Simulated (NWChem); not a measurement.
C3H6Cl2; SMILES CCC(Cl)Cl

```xyz
11

C     -1.9854     0.6776     0.0000
C     -1.3151    -0.6840     0.0000
C      0.2011    -0.6626     0.0000
Cl     0.8470     0.1255     1.4669
Cl     0.8470     0.1255    -1.4669
H     -1.6999     1.2567    -0.8903
H     -1.6999     1.2567     0.8903
H     -3.0793     0.5669     0.0000
H     -1.6210    -1.2667     0.8852
H     -1.6210    -1.2667    -0.8852
H      0.6147    -1.6781     0.0000
```
Atoms are numbered in this order, from 1.

Program: NWChem. Pople sets run with spherical d functions. Structure relaxed at the PBE0/def2-SVP level. B3LYP is NWChem's, with the RPA form of VWN correlation. Vzz is the largest principal value of the second derivative of the potential at the nucleus (NWChem prints the opposite sign); η is the asymmetry. Non-relativistic.

```tsv
level	Vzz Cl5 (a.u.)	η Cl5	relative time
B3LYP/6-31G*	3.710	0.04	2
B3LYP/def2-SVP	3.632	0.03	2
Hartree-Fock/def2-SVP	3.595	0.02	1
Hartree-Fock/cc-pVTZ	3.746	0.03	10
```

Relative times are rough (shared machine, one core).
